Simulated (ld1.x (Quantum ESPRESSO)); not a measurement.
# Ni: generating and testing a TM potential

Do these settings give a usable potential? It is generated, then checked for transferability, scattering, ghosts and hardness.

Program: ld1.x (Quantum ESPRESSO) 7.5. Reference atom: PBE, scalar-relativistic, spherical and spin-unpolarised. All values are calculated.

## Step 1: The atom and the settings

Typed settings, in words:

```json
{
  "element": "nickel (Ni, Z = 28)",
  "type": "norm-conserving Troullier–Martins (Kleinman–Bylander form)",
  "frozen core": "[Ar]",
  "valence charge": "10",
  "reference configuration": "3d8 4s1.5 4p0.5",
  "partial waves": "4s (bound): rc 1.85 bohr; 4p (bound): rc 2.20 bohr; 3d (bound): rc 0.85 bohr",
  "local potential": "the d channel",
  "core correction": "a·sin(br)/r model core inside 0.80 bohr"
}
```

The nodes and maxima of the atom's own shells, from an earlier all-electron run, set the scale for the radii.

All-electron outer shells of the reference configuration (PBE, scalar-relativistic, ld1.x):

```json
{"shell": "3s", "level (eV)": "-112.11", "outermost node (bohr)": "0.30", "outermost maximum (bohr)": "0.64"}
{"shell": "3p", "level (eV)": "-72.44", "outermost node (bohr)": "0.27", "outermost maximum (bohr)": "0.65"}
{"shell": "3d", "level (eV)": "-9.90", "outermost node (bohr)": "–", "outermost maximum (bohr)": "0.63"}
{"shell": "4s", "level (eV)": "-6.31", "outermost node (bohr)": "0.92", "outermost maximum (bohr)": "2.21"}
{"shell": "4p", "level (eV)": "-1.71", "outermost node (bohr)": "1.00", "outermost maximum (bohr)": "3.10"}
```

## Step 2: Generating the potential

The input, Ni.in:

```
 &input
   title='Ni', zed=28., rel=1, dft='PBE', iswitch=3,
   config='[Ar] 3d8 4s1.5 4p0.5',
   nld=3, rlderiv=2.40, eminld=-3.0, emaxld=5.0, deld=0.02
 /
 &inputp
   pseudotype=2, tm=.true., lloc=2,
   nlcc=.true., rcore=0.80,
   file_pseudopw='Ni.UPF', file_wfcaegen='ae.wfc', file_wfcncgen='nc.wfc', file_beta='beta', file_chi='chi'
 /
3
4S  1  0   1.50   0.00  1.85  1.85  0.0
4P  2  1   0.50   0.00  2.20  2.20  0.0
3D  3  2   8.00   0.00  0.85  0.85  0.0
 &test
   configts(1)='3d8 4s1.5 4p0.5'
 /
```

Launch:

```
ld1.x < Ni.in > Ni.out
```

Output in Ni.out (without the banner and most projector matrices):

```text
     Program LD1 v.7.5
     --------------------------- All-electron run ----------------------------

     Ni
     scalar relativistic calculation

     atomic number is 28.00
     dft =PBE   lsd =0 sic =0 latt =0  beta=0.20 tr2=1.0E-14
     Exchange-correlation= PBE
                           (   1   4   3   4   0   0   0)
     mesh =1195 r(mesh) =  98.77016 a.u. xmin = -7.00 dx = 0.01250
     1 Ry =  13.60569312 eV, c = 137.03599908

     n l     nl                  e(Ry)          e(Ha)          e(eV)
     1 0     1S 1( 2.00)      -603.6632      -301.8316     -8213.2568
     2 0     2S 1( 2.00)       -72.2365       -36.1182      -982.8274
     2 1     2P 1( 6.00)       -62.1565       -31.0782      -845.6819
     3 0     3S 1( 2.00)        -8.2396        -4.1198      -112.1052
     3 1     3P 1( 6.00)        -5.3240        -2.6620       -72.4372
     3 2     3D 1( 8.00)        -0.7275        -0.3637        -9.8977
     4 0     4S 1( 1.50)        -0.4638        -0.2319        -6.3106
     4 1     4P 1( 0.50)        -0.1257        -0.0629        -1.7104

     final scf error:  5.6E-15 reached in  31 iterations

     Etot =   -3040.911846 Ry,   -1520.455923 Ha,  -41373.713394 eV

     Ekin =    3083.146420 Ry,    1541.573210 Ha,   41948.344046 eV
     Encl =   -7296.580766 Ry,   -3648.290383 Ha,  -99275.038752 eV
     Eh   =    1298.915168 Ry,     649.457584 Ha,   17672.641170 eV
     Exc  =    -126.392668 Ry,     -63.196334 Ha,   -1719.659859 eV

     normalization and overlap integrals

     s(1S/1S) =  1.000000  <r> =   0.0541  <r2> =    0.0039  r(max) =   0.0353
     s(2S/2S) =  1.000000  <r> =   0.2449  <r2> =    0.0708  r(max) =   0.2055
     s(2P/2P) =  1.000000  <r> =   0.2153  <r2> =    0.0569  r(max) =   0.1641
     s(3S/3S) =  1.000000  <r> =   0.7401  <r2> =    0.6328  r(max) =   0.6410
     s(3P/3P) =  1.000000  <r> =   0.7786  <r2> =    0.7160  r(max) =   0.6491
     s(3D/3D) =  1.000000  <r> =   1.0053  <r2> =    1.3661  r(max) =   0.6331
     s(4S/4S) =  1.000000  <r> =   2.7592  <r2> =    8.8979  r(max) =   2.2096
     s(4P/4P) =  1.000000  <r> =   4.2134  <r2> =   21.6146  r(max) =   3.0966

     ------------------------ End of All-electron run ------------------------

     --------------------- Generating NC pseudopotential ---------------------

      Generating local pot.: lloc=2, matching radius rcloc =   0.8500

      Computing core charge for nlcc:

       r > 0.80 : true rho core
       r < 0.80 : rho core = a sin(br)/r    a=  19.01  b=   2.99

      Integrated core pseudo-charge :   8.41

      Wfc   4S  rcut= 1.855  Using Troullier-Martins method

      Wfc   4P  rcut= 2.210  Using Troullier-Martins method

     ------------------- End of pseudopotential generation -------------------

     [... the all-electron block is printed once more ...]


     Computing logarithmic derivative in   2.39663
     Computing logarithmic derivative in   2.39663
     Computing the partial wave expansion
     R is outside the sphere for l=    0 j= 0.00
     R is outside the sphere for l=    1 j= 0.00
       no projector for channel:   2

     ---------------------- Testing the pseudopotential ----------------------

     Ni
     scalar relativistic calculation

     atomic number is 28.00   valence charge is 10.00
     dft =PBE   lsd =0 sic =0 latt =0  beta=0.20 tr2=1.0E-14
     mesh =1195 r(mesh) =  98.77016 xmin = -7.00 dx = 0.01250

     n l     nl             e AE (Ry)        e PS (Ry)    De AE-PS (Ry)
     3 2     3D   1( 8.00)       -0.72746       -0.72743       -0.00003
     1 0     4S   1( 1.50)       -0.46382       -0.46382        0.00000
     2 1     4P   1( 0.50)       -0.12571       -0.12571       -0.00000

     eps = 3.2E-15  iter = 22

     Etot =   -3040.911846 Ry,   -1520.455923 Ha,  -41373.713394 eV
     Etotps =   -93.720001 Ry,     -46.860001 Ha,   -1275.125579 eV

     Ekin =     134.265919 Ry,      67.132960 Ha,    1826.780891 eV
     Encl =    -267.684222 Ry,    -133.842111 Ha,   -3642.029377 eV
     Ehrt =      73.246671 Ry,      36.623335 Ha,     996.571723 eV
     Ecxc =     -34.366952 Ry,     -17.183476 Ha,    -467.586208 eV
     (Ecc =     -15.741905 Ry,      -7.870952 Ha,    -214.179526 eV)
     Epseu=       0.818583 Ry,       0.409292 Ha,      11.137392 eV

     ---------------------- End of pseudopotential test ----------------------
```

Run time: 1.2 s. Hardware: 1 thread of Neoverse-V2, shared host. (Generation and the later configuration tests together.)

Partial waves on a coarse radial grid (AE all-electron, PS pseudo):

```csv
r (bohr),4s AE,4s PS
0.110,0.1120,0.0152
0.220,0.1275,0.0313
0.330,-0.0720,0.0489
0.440,-0.2299,0.0689
0.550,-0.2812,0.0924
0.660,-0.2443,0.1202
0.770,-0.1544,0.1534
0.880,-0.0405,0.1927
0.990,0.0785,0.2385
1.100,0.1915,0.2903
1.210,0.2931,0.3469
1.320,0.3808,0.4056
1.430,0.4542,0.4633
1.540,0.5138,0.5161
1.650,0.5608,0.5611
1.760,0.5965,0.5965
1.870,0.6222,0.6222
1.980,0.6393,0.6393
2.090,0.6490,0.6490
2.200,0.6524,0.6524
2.310,0.6504,0.6504
2.420,0.6439,0.6439
2.530,0.6338,0.6338
2.640,0.6206,0.6206
2.750,0.6049,0.6049
2.860,0.5874,0.5874
```

(Part 1 of 2 ends here.)
